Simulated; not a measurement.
# H8OSi3: molecular dynamics

Aim: follow the molecule's vibrations and see whether its bonds hold. The start is relaxed first. Runs: 250 steps of 0.25 fs at constant energy, with velocities drawn for 2000 K; 250 steps of 0.5 fs at constant energy, with velocities drawn for 2000 K. SMILES of the start: [SiH3]O[SiH2][SiH3].

Method: RKS CAM-B3LYP-D4/STO-3G.

### 1 The system as given

Bond lengths: Si1–Si2 2.220 Å, Si2–H3 1.460 Å, Si2–H4 1.460 Å, Si2–H5 1.460 Å, Si1–H6 1.460 Å, Si1–O7 1.679 Å, O7–Si8 1.680 Å, Si8–H9 1.460 Å, Si8–H10 1.460 Å, Si8–H11 1.460 Å, Si1–H12 1.459 Å. Angles (14 of 19 angles, heavy atoms first): Si2–Si1–O7 109.5°, Si1–O7–Si8 125.0°, Si1–Si2–H3 109.5°, Si1–Si2–H4 109.5°, Si1–Si2–H5 109.5°, Si2–Si1–H6 109.5°, Si2–Si1–H12 109.5°, H6–Si1–O7 109.5°, O7–Si1–H12 109.5°, O7–Si8–H9 109.5°, O7–Si8–H10 109.5°, O7–Si8–H11 109.5°, H3–Si2–H4 109.4°, H3–Si2–H5 109.4°.

Coordinates:

```xyz
12

Si    0.0000    0.0000    0.0000
Si    0.0000    0.0000    2.2200
H    -1.3148   -0.4067    2.7074
H     1.0096   -0.9353    2.7074
H     0.3052    1.3420    2.7074
H     1.3768    0.0000   -0.4862
O    -0.7913    1.3709   -0.5594
Si   -2.4002    1.4263   -1.0396
H    -3.2124    0.6421   -0.1138
H    -2.8620    2.8114   -1.0378
H    -2.5267    0.8736   -2.3850
H    -0.6877   -1.1914   -0.4862
```

### 2 Preparing the start

Input file input.yaml:

```yaml
crystal:
  periodic: [false, false, false]
  atoms:
    - { symbol: Si, position_ang: [0.0, 0.0, 0.0] }
    - { symbol: Si, position_ang: [0.0, 0.0, 2.22] }
    - { symbol: H, position_ang: [-1.3148, -0.4067, 2.7074] }
    - { symbol: H, position_ang: [1.0096, -0.9353, 2.7074] }
    - { symbol: H, position_ang: [0.3052, 1.342, 2.7074] }
    - { symbol: H, position_ang: [1.3768, 0.0, -0.4862] }
    - { symbol: O, position_ang: [-0.7913, 1.3709, -0.5594] }
    - { symbol: Si, position_ang: [-2.4002, 1.4263, -1.0396] }
    - { symbol: H, position_ang: [-3.2124, 0.6421, -0.1138] }
    - { symbol: H, position_ang: [-2.862, 2.8114, -1.0378] }
    - { symbol: H, position_ang: [-2.5267, 0.8736, -2.385] }
    - { symbol: H, position_ang: [-0.6877, -1.1914, -0.4862] }
basis:
  gaussian: { orbitals: STO-3G }
hamiltonian:
  xc: cam_b3lyp
  dispersion: d4
relax:
  f_tol: 0.02
  max_steps: 40
```

Run with:

```sh
$ dft run input.yaml --threads 1 --pin off --max-ram 2048MiB --backend cpu --events-out ev --progress --plain --runs-dir out
```

Log (excerpt; [...] marks lines left out):

```text
Warning: RAYON_NUM_THREADS=1 ignored (pool sized by the plan → 1); use --threads N
[...]
Functional definition: CAM-B3LYP
[...]
523 factors; integrals over basis functions are off by at most 9.8e-6 eV
229 factors; integrals over basis functions are off by at most 5.1e-7 eV
[...]
mean field -25506.02039109 eV, -937.3289607711 hartree, gradient 3.2e-5 eV, S^2 0.000000; 0 other end points of the search recorded, 0 dependent functions left out
[...]
reference -25506.02049216 eV, -937.3289644852 hartree; 29, 29 occupied and 11, 11 virtual orbitals, 523 factors
relax step   1: F+E_penalty+E_count = -25506.26941076 eV  Δ(F+E_penalty+E_count) = +0.000e0 eV  max|allowed force component| = 8.437e-1 eV/Å  Δτ_max = 0.0000 Å  (21 SCF iters, accepted)
[...]
relax step   3: F+E_penalty+E_count = -25506.38449360 eV  Δ(F+E_penalty+E_count) = -2.155e-2 eV  max|allowed force component| = 2.491e-1 eV/Å  Δτ_max = 0.0505 Å  (22 SCF iters, accepted)
[...]
relax step   5: F+E_penalty+E_count = -25506.40375850 eV  Δ(F+E_penalty+E_count) = -3.779e-3 eV  max|allowed force component| = 3.214e-1 eV/Å  Δτ_max = 0.1409 Å  (22 SCF iters, accepted)
[...]
relax step   7: F+E_penalty+E_count = -25506.42960186 eV  Δ(F+E_penalty+E_count) = -6.178e-3 eV  max|allowed force component| = 1.679e-2 eV/Å  Δτ_max = 0.1320 Å  (21 SCF iters, accepted)
[...]
relax step   9: F+E_penalty+E_count = -25506.43166856 eV  Δ(F+E_penalty+E_count) = -2.067e-3 eV  max|allowed force component| = 8.895e-2 eV/Å  Δτ_max = 0.0952 Å  (21 SCF iters, accepted)
[...]
relax step  10: F+E_penalty+E_count = -25506.43060161 eV  Δ(F+E_penalty+E_count) = +1.067e-3 eV  max|allowed force component| = 1.856e-1 eV/Å  Δτ_max = 0.0979 Å  (20 SCF iters, rejected (line search))
[...]
relax step  11: F+E_penalty+E_count = -25506.43467846 eV  Δ(F+E_penalty+E_count) = -3.010e-3 eV  max|allowed force component| = 3.087e-2 eV/Å  Δτ_max = 0.0489 Å  (21 SCF iters, accepted)
[...]
523 factors; integrals over basis functions are off by at most 2.7e-5 eV
229 factors; integrals over basis functions are off by at most 5.0e-7 eV
mean field -25506.18206228 eV, -937.3349020776 hartree, gradient 3.8e-5 eV, S^2 0.000000; 0 other end points of the search recorded, 0 dependent functions left out
[...]
```

### 3 The log goes on: start relaxed

The log, continued (excerpt; [...] marks lines left out):

```text
reference -25506.18216176 eV, -937.3349057335 hartree; 29, 29 occupied and 11, 11 virtual orbitals, 523 factors
relax step  12: F+E_penalty+E_count = -25506.43609468 eV  Δ(F+E_penalty+E_count) = -1.416e-3 eV  max|allowed force component| = 3.069e-2 eV/Å  Δτ_max = 0.0488 Å  (21 SCF iters, accepted)
[...]
relax step  14: F+E_penalty+E_count = -25506.43775168 eV  Δ(F+E_penalty+E_count) = -5.527e-4 eV  max|allowed force component| = 7.531e-2 eV/Å  Δτ_max = 0.0283 Å  (22 SCF iters, accepted)
[...]
relax step  16: F+E_penalty+E_count = -25506.43946563 eV  Δ(F+E_penalty+E_count) = -4.523e-4 eV  max|allowed force component| = 4.682e-2 eV/Å  Δτ_max = 0.0662 Å  (21 SCF iters, accepted)
[...]
relax step  18: F+E_penalty+E_count = -25506.43982817 eV  Δ(F+E_penalty+E_count) = -3.625e-4 eV  max|allowed force component| = 2.770e-2 eV/Å  Δτ_max = 0.0332 Å  (22 SCF iters, accepted)
[...]
Atom 2 at    -1.531835    -0.525984     2.387792 Å, force     0.004554     0.000675    -0.003852 eV/Å
Atom 3 at     0.711706    -1.085440     2.616701 Å, force    -0.002717     0.003933     0.000169 eV/Å
Atom 4 at     0.043930     1.137498     2.781749 Å, force    -0.002260    -0.004777    -0.001154 eV/Å
Atom 5 at     1.534576     0.332699    -0.411533 Å, force     0.000431    -0.000419     0.003345 eV/Å
Atom 6 at    -0.660681     1.437728    -0.852519 Å, force    -0.011088    -0.002260    -0.000091 eV/Å
Atom 7 at    -2.351207     1.423280    -0.855614 Å, force     0.015495    -0.000078     0.001182 eV/Å
Atom 8 at    -2.884806     1.455370     0.486379 Å, force    -0.001316    -0.000476     0.002170 eV/Å
Atom 9 at    -2.777452     2.600192    -1.563880 Å, force    -0.001855     0.004143    -0.001885 eV/Å
Atom 10 at    -2.882451     0.249880    -1.509104 Å, force    -0.000638    -0.001235    -0.001411 eV/Å
Atom 11 at    -0.249445    -1.112606    -0.792750 Å, force     0.000842     0.000376    -0.002655 eV/Å
Dipole moment:    -0.078734    -0.110418     0.052571 e Å
```

Wall time 57 s (1 thread of Arm Neoverse V1, shared host); peak memory 0.12 GiB.

The steps of the relaxation:

| step | energy from step 1 (eV) | largest force component (eV/Å) |
| --- | --- | --- |
| 1 | 0.0000 | 0.8437 |
| 2 | -0.0935 | 0.4600 |
| 3 | -0.1151 | 0.2491 |
| 4 | -0.1306 | 0.2241 |
| 5 | -0.1343 | 0.3214 |
| 6 | -0.1540 | 0.0722 |
| 7 | -0.1602 | 0.0168 |
| 8x | -0.1601 | 0.2902 |
| 9 | -0.1623 | 0.0889 |
| 10x | -0.1612 | 0.1856 |
| 11 | -0.1653 | 0.0309 |
| 12 | -0.1667 | 0.0307 |
| 13 | -0.1678 | 0.0789 |
| 14 | -0.1683 | 0.0753 |
| 15 | -0.1696 | 0.0529 |
| 16 | -0.1701 | 0.0468 |
| 17x | -0.1694 | 0.0864 |
| 18 | -0.1704 | 0.0277 |
| 19 | -0.1705 | 0.0173 |
| 20 | -0.1706 | 0.0155 |

Step 1 is the start. 3 steps were tried and not accepted (8, 10, 17; marked x where the table lists them).

After: Bond lengths: Si1–Si2 2.258 Å, Si2–H3 1.439 Å, Si2–H4 1.439 Å, Si2–H5 1.439 Å, Si1–H6 1.441 Å, Si1–O7 1.698 Å, O7–Si8 1.691 Å, Si8–H9 1.445 Å, Si8–H10 1.438 Å, Si8–H11 1.444 Å, Si1–H12 1.447 Å. Angles (14 of 19 angles, heavy atoms first): Si2–Si1–O7 114.9°, Si1–O7–Si8 117.6°, Si1–Si2–H3 111.8°, Si1–Si2–H4 109.8°, Si1–Si2–H5 111.7°, Si2–Si1–H6 110.0°, Si2–Si1–H12 108.9°, H6–Si1–O7 105.1°, O7–Si1–H12 110.2°, O7–Si8–H9 111.6°, O7–Si8–H10 106.9°, O7–Si8–H11 112.1°, H3–Si2–H4 107.7°, H3–Si2–H5 107.8°.

### 4 Run 1

250 steps of 0.25 fs at constant energy, with velocities drawn for 2000 K, from the relaxed start.

Input file input.yaml:

```yaml
crystal:
  periodic: [false, false, false]
  atoms:
    - { symbol: Si, position_ang: [0.135609, 0.119469, -0.13839] }
    - { symbol: Si, position_ang: [-0.191444, -0.099186, 2.08537] }
    - { symbol: H, position_ang: [-1.531835, -0.525984, 2.387792] }
    - { symbol: H, position_ang: [0.711706, -1.08544, 2.616701] }
    - { symbol: H, position_ang: [0.04393, 1.137498, 2.781749] }
    - { symbol: H, position_ang: [1.534576, 0.332699, -0.411533] }
    - { symbol: O, position_ang: [-0.660681, 1.437728, -0.852519] }
    - { symbol: Si, position_ang: [-2.351207, 1.42328, -0.855614] }
    - { symbol: H, position_ang: [-2.884806, 1.45537, 0.486379] }
    - { symbol: H, position_ang: [-2.777452, 2.600192, -1.56388] }
    - { symbol: H, position_ang: [-2.882451, 0.24988, -1.509104] }
    - { symbol: H, position_ang: [-0.249445, -1.112606, -0.79275] }
basis:
  gaussian: { orbitals: STO-3G }
hamiltonian:
  xc: cam_b3lyp
  dispersion: d4
md:
  timestep: 0.25
  n_steps: 250
  ensemble: nve
  temperature: 2000.0
  initial_velocities: maxwell_boltzmann
  seed: 612729
```

Run with:

```sh
$ dft run input.yaml --threads 1 --pin off --max-ram 2048MiB --backend cpu --events-out ev --progress --plain --runs-dir out
```

Log (excerpt; [...] marks lines left out):

```text
Warning: RAYON_NUM_THREADS=1 ignored (pool sized by the plan → 1); use --threads N
[...]
Functional definition: CAM-B3LYP
[...]
526 factors; integrals over basis functions are off by at most 9.5e-6 eV
229 factors; integrals over basis functions are off by at most 4.8e-7 eV
[...]
mean field -25506.18426112 eV, -937.3349828833 hartree, gradient 3.1e-5 eV, S^2 0.000000; 0 other end points of the search recorded, 0 dependent functions left out
[...]
reference -25506.18436093 eV, -937.3349865514 hartree; 29, 29 occupied and 11, 11 virtual orbitals, 526 factors
md step     0: t =     0.00 fs  T =  2000.0 K  F+E_penalty+E_count = -25506.43999370 eV  E_kin = 2.585200 eV  conserved = -25503.85479372 eV  (21 SCF iters)
[...]
md step    18: t =     4.50 fs  T =  1004.9 K  F+E_penalty+E_count = -25505.15044239 eV  E_kin = 1.298909 eV  conserved = -25503.85153357 eV  (20 SCF iters)
[...]
md step    36: t =     9.00 fs  T =   914.1 K  F+E_penalty+E_count = -25505.03379124 eV  E_kin = 1.181630 eV  conserved = -25503.85216121 eV  (23 SCF iters, 3 dispersion substeps)
[...]
md step    54: t =    13.50 fs  T =  1490.6 K  F+E_penalty+E_count = -25505.78069390 eV  E_kin = 1.926732 eV  conserved = -25503.85396140 eV  (24 SCF iters, 3 dispersion substeps)
[...]
md step    72: t =    18.00 fs  T =  1052.1 K  F+E_penalty+E_count = -25505.21219633 eV  E_kin = 1.359981 eV  conserved = -25503.85221496 eV  (24 SCF iters, 3 dispersion substeps)
md step    73: t =    18.25 fs  T =  1112.6 K  F+E_penalty+E_count = -25505.29052554 eV  E_kin = 1.438094 eV  conserved = -25503.85243166 eV  (24 SCF iters, 3 dispersion substeps)
```

### 5 The output, continued: dynamics from the start

The log, continued (excerpt; [...] marks lines left out):

```text
md step    74: t =    18.50 fs  T =  1173.3 K  F+E_penalty+E_count = -25505.36927605 eV  E_kin = 1.516611 eV  conserved = -25503.85266481 eV  (24 SCF iters, 3 dispersion substeps)
[...]
md step    97: t =    24.25 fs  T =   951.0 K  F+E_penalty+E_count = -25505.08228386 eV  E_kin = 1.229279 eV  conserved = -25503.85300492 eV  (22 SCF iters, 3 dispersion substeps)
[...]
md step   120: t =    30.00 fs  T =   897.3 K  F+E_penalty+E_count = -25505.01162945 eV  E_kin = 1.159819 eV  conserved = -25503.85181042 eV  (21 SCF iters, 3 dispersion substeps)
[...]
md step   143: t =    35.75 fs  T =   910.9 K  F+E_penalty+E_count = -25505.02815614 eV  E_kin = 1.177375 eV  conserved = -25503.85078078 eV  (23 SCF iters, 3 dispersion substeps)
[...]
md step   164: t =    41.00 fs  T =   760.9 K  F+E_penalty+E_count = -25504.83499338 eV  E_kin = 0.983521 eV  conserved = -25503.85147231 eV  (24 SCF iters, 3 dispersion substeps)
md step   165: t =    41.25 fs  T =   735.3 K  F+E_penalty+E_count = -25504.80192876 eV  E_kin = 0.950473 eV  conserved = -25503.85145571 eV  (20 SCF iters, 3 dispersion substeps)
```

### 6 The output, continued: dynamics from the start

Output, continued (excerpt; [...] marks lines left out):

```text
md step   166: t =    41.50 fs  T =   721.6 K  F+E_penalty+E_count = -25504.78422353 eV  E_kin = 0.932751 eV  conserved = -25503.85147285 eV  (21 SCF iters, 3 dispersion substeps)
[...]
md step   184: t =    46.00 fs  T =  1230.3 K  F+E_penalty+E_count = -25505.44423135 eV  E_kin = 1.590333 eV  conserved = -25503.85389796 eV  (24 SCF iters, 3 dispersion substeps)
[...]
md step   202: t =    50.50 fs  T =  1362.9 K  F+E_penalty+E_count = -25505.61602769 eV  E_kin = 1.761664 eV  conserved = -25503.85436404 eV  (23 SCF iters, 3 dispersion substeps)
[...]
md step   220: t =    55.00 fs  T =   831.6 K  F+E_penalty+E_count = -25504.92666579 eV  E_kin = 1.074957 eV  conserved = -25503.85170892 eV  (24 SCF iters, 3 dispersion substeps)
[...]
Atom 2 at    -0.409439    -1.494537     2.076561 Å, force    -0.168466    -0.558858     0.626374 eV/Å
Atom 3 at     0.403634     0.565596     3.068840 Å, force    -0.016911    -0.540010    -0.463924 eV/Å
Atom 4 at    -1.629781     0.516895     2.041593 Å, force    -0.420624    -0.184478     0.239504 eV/Å
Atom 5 at     1.310969     1.029220    -0.508166 Å, force     3.256403     1.940004    -0.089378 eV/Å
Atom 6 at    -0.864188     0.887776    -1.133783 Å, force     0.444985    -1.065900     0.290735 eV/Å
Atom 7 at    -2.297225     1.569256    -0.641158 Å, force     1.646664     0.870379    -0.115191 eV/Å
Atom 8 at    -2.984041     0.930721     0.379488 Å, force    -0.659197    -0.562197     1.415471 eV/Å
Atom 9 at    -2.055460     2.964473    -0.361411 Å, force    -0.252783     0.034491     0.295781 eV/Å
Atom 10 at    -3.115862     1.456204    -1.730560 Å, force    -1.396035     0.087542    -1.825297 eV/Å
Atom 11 at     0.674137    -1.071651    -0.607408 Å, force     0.147676    -0.898296    -0.403680 eV/Å
Dipole moment:     0.059560    -0.069269     0.361707 e Å
```

It took 11 min on 1 thread of Arm Neoverse V1, shared host; peak memory 0.12 GiB.

### 7 The trajectory

The trajectory, every 13 steps (energies from step 0):

```csv
time (fs),T (K),potential energy change (meV/atom),total energy change (meV/atom)
0.0,2000,0.0,0.00
3.2,1019,106.0,0.31
6.5,1399,64.9,0.11
9.8,694,141.0,0.37
13.0,1548,48.7,0.02
16.2,831,126.3,0.29
19.5,1362,68.8,0.09
22.8,636,147.3,0.36
26.0,1249,80.9,0.07
29.2,786,131.1,0.28
32.5,1447,59.6,0.08
35.8,911,117.7,0.33
39.0,1249,81.1,0.12
42.2,748,135.1,0.26
45.5,1267,79.0,0.08
48.8,902,118.6,0.29
52.0,1177,88.8,0.17
55.2,866,122.4,0.25
58.5,1424,62.1,0.07
61.8,1100,97.2,0.22
62.5,1281,77.5,0.10
```

time (fs), T (K) and a bar:
```
      0.0       2000 ##############################
      2.8       1135 #########
      5.5       1199 ##########
      8.2       1214 ###########
     10.8        817 #
     13.5       1491 #################
     16.2        831 #
     19.0       1284 ############
     21.8        919 ###
     24.5       1042 ######
     27.2        988 #####
     30.0        897 ###
     32.5       1447 ################
     35.2        927 ###
     38.0       1374 ###############
     40.8        798 
     43.5        960 ####
     46.2       1189 ##########
     49.0        970 #####
     51.8       1240 ###########
     54.2        786 
     57.0       1254 ############
     59.8       1186 ##########
     62.5       1281 ############
```

### 8 Snapshots as a file

Positions (Å) and forces (eV/Å):

```xyz
12
time_fs=7.8 T=1361 dE=0.8267
Si    0.110    0.154   -0.151    0.897   -0.856    2.079
Si   -0.206   -0.128    2.100   -1.190    1.533    0.893
H    -1.529   -0.730    2.490    1.452    0.508   -0.141
H     0.916   -0.680    2.842   -0.383   -0.661   -0.650
H    -0.085    1.243    2.689   -0.707   -1.053   -0.612
H     1.521    0.307    0.042    0.373    0.690   -1.061
O    -0.665    1.383   -0.972    0.781    0.652   -0.379
Si   -2.332    1.442   -0.827    0.860   -0.909    2.100
H    -2.549    1.181    0.610   -0.521    0.663   -0.694
H    -2.727    2.699   -1.326   -0.585    0.628   -0.265
H    -2.884    0.303   -1.449   -0.707   -0.444   -0.792
H    -0.025   -1.068   -0.846   -0.270   -0.752   -0.477
12
time_fs=15.5 T=924 dE=1.3946
Si    0.102    0.164   -0.136    4.268   -1.578   -0.186
Si   -0.231   -0.136    2.118    1.207    0.360   -1.543
H    -1.271   -0.881    2.626   -1.470   -1.181    0.397
H     0.983   -0.582    2.772   -0.160    0.099   -0.314
H    -0.489    1.181    2.488   -0.117    1.243    0.789
H     1.633    0.628    0.058   -2.905   -0.769   -0.942
O    -0.648    1.347   -1.101   -0.124    0.065    0.496
Si   -2.305    1.449   -0.779   -2.675   -0.709   -2.458
H    -2.504    1.176    0.605   -0.373   -0.087    0.464
H    -2.844    2.823   -1.077    0.703   -1.394    0.157
H    -3.140    0.349   -1.659    1.763    2.318    1.867
H     0.138   -1.125   -0.986   -0.116    1.633    1.272
12
time_fs=23.5 T=699 dE=1.6855
Si    0.139    0.159   -0.115   -3.519    0.877    0.064
Si   -0.263   -0.130    2.122   -1.465    0.180   -0.398
H    -1.145   -1.190    2.676    0.511    0.751   -0.927
H     1.038   -0.478    2.594    0.298    0.459    0.529
H    -0.867    1.163    2.518    0.884   -0.862    0.280
H     1.272    0.796   -0.288    4.634    1.453    0.321
O    -0.636    1.311   -1.213   -1.644   -0.811    1.843
Si   -2.300    1.452   -0.742    2.859    2.401    2.323
H    -2.630    1.172    0.627    0.218   -0.486    0.154
H    -2.796    2.752   -0.871    0.064    1.376   -0.317
H    -3.081    0.780   -1.529   -2.899   -3.091   -2.932
H     0.235   -0.990   -0.850    0.058   -2.249   -0.939
12
time_fs=31.2 T=1209 dE=1.0249
Si    0.175    0.172   -0.116    2.390    1.165   -2.195
Si   -0.302   -0.119    2.111    0.576    0.185   -0.262
H    -0.965   -1.409    2.370    0.340    0.834   -0.085
H     1.066   -0.131    2.611   -0.519   -0.307    0.211
H    -0.953    0.989    2.806    0.030   -0.522   -0.406
H     1.576    0.865   -0.335   -2.114   -1.522    0.866
O    -0.672    1.247   -1.256   -0.519   -1.324    2.166
Si   -2.293    1.476   -0.706   -2.078   -1.064   -1.552
H    -2.637    0.960    0.650    0.459    0.504   -0.923
H    -2.581    2.902   -0.790    0.020   -0.402    0.138
H    -3.276    0.727   -1.675    1.633    1.262    1.547
H     0.290   -1.196   -0.731   -0.218    1.191    0.494
12
time_fs=39.0 T=1249 dE=0.9728
Si    0.224    0.208   -0.149    0.215   -1.340    1.523
Si   -0.326   -0.103    2.087    1.939    1.524   -1.267
H    -0.763   -1.416    2.102   -0.525   -1.536    0.543
H     0.935    0.071    2.771    0.085   -0.641   -0.171
H    -1.089    0.708    2.937   -1.264    0.676    0.096
H     1.656    0.508   -0.015   -0.727    0.502   -0.799
O    -0.727    1.140   -1.228    0.751   -0.342    0.517
Si   -2.299    1.497   -0.688   -0.317    0.337   -2.452
H    -2.502    0.880    0.546   -0.497   -0.214    1.372
H    -2.349    2.975   -0.645   -0.425   -0.923    0.060
H    -3.275    0.858   -1.650    0.922    1.004    0.932
H     0.243   -1.226   -0.519   -0.157    0.953   -0.354
12
time_fs=47.0 T=1002 dE=1.2921
Si    0.269    0.227   -0.150   -2.693   -0.153    2.336
Si   -0.333   -0.071    2.050   -1.480   -2.145    0.626
H    -0.599   -1.563    2.057    0.170    1.639    0.014
H     0.829   -0.012    2.890    0.076    0.466    0.138
H    -1.542    0.456    2.805    1.591   -0.128   -1.087
H     1.603    0.497   -0.093    2.264    1.159   -0.560
O    -0.764    1.018   -1.177   -0.290    1.273   -0.784
Si   -2.298    1.518   -0.683    3.032   -0.498    3.452
H    -2.536    0.924    0.639   -0.318    0.199   -0.737
H    -2.350    2.898   -0.479    0.013    1.377   -0.021
H    -3.217    1.167   -1.569   -2.622   -1.108   -2.626
H     0.160   -1.074   -0.579    0.257   -2.081   -0.750
12
time_fs=54.8 T=806 dE=1.5460
Si    0.296    0.221   -0.117    2.590   -0.968   -2.595
Si   -0.343   -0.066    2.018    1.270   -1.105    0.273
H    -0.456   -1.479    2.049   -0.188   -0.627    0.019
H     0.694    0.128    3.011   -0.356    0.643   -0.121
H    -1.648    0.363    2.352   -0.315    0.721    0.371
H     1.734    0.889   -0.507   -2.865   -1.317    1.187
O    -0.807    0.940   -1.150   -0.390    0.824   -0.255
Si   -2.280    1.536   -0.660   -3.784    1.069   -1.362
H    -2.789    0.966    0.602    0.295    0.007   -0.864
H    -2.317    2.997   -0.389    0.502   -0.918   -0.273
H    -3.426    1.365   -1.811    2.667    0.045    2.342
H     0.264   -1.178   -0.777    0.574    1.626    1.278
12
time_fs=62.5 T=1281 dE=0.9304
Si    0.338    0.204   -0.112   -3.252   -0.184   -0.360
Si   -0.340   -0.083    1.992    0.670    1.062    0.390
H    -0.409   -1.494    2.077   -0.169   -0.559    0.626
H     0.404    0.566    3.069   -0.017   -0.540   -0.464
H    -1.630    0.517    2.042   -0.421   -0.184    0.239
H     1.311    1.029   -0.508    3.256    1.940   -0.089
O    -0.864    0.888   -1.134    0.445   -1.066    0.291
Si   -2.297    1.569   -0.641    1.647    0.870   -0.115
H    -2.984    0.931    0.380   -0.659   -0.562    1.415
H    -2.055    2.965   -0.361   -0.253    0.035    0.296
H    -3.116    1.456   -1.731   -1.396    0.087   -1.825
H     0.674   -1.072   -0.607    0.148   -0.898   -0.404
```

Reading of run 1. The temperature starts at 2000 K and averages 1105 K in the second half, where it ranges from 720 to 1459 K. About half is expected from a start at a minimum: kinetic energy passes into potential energy until both shares match. The total energy strays from its start by at most 0.39 meV/atom, 0.3 % of the mean kinetic energy, which is good for a step of 0.25 fs. The bonding pattern survives the run.

(Part 1 of 2 ends here.)
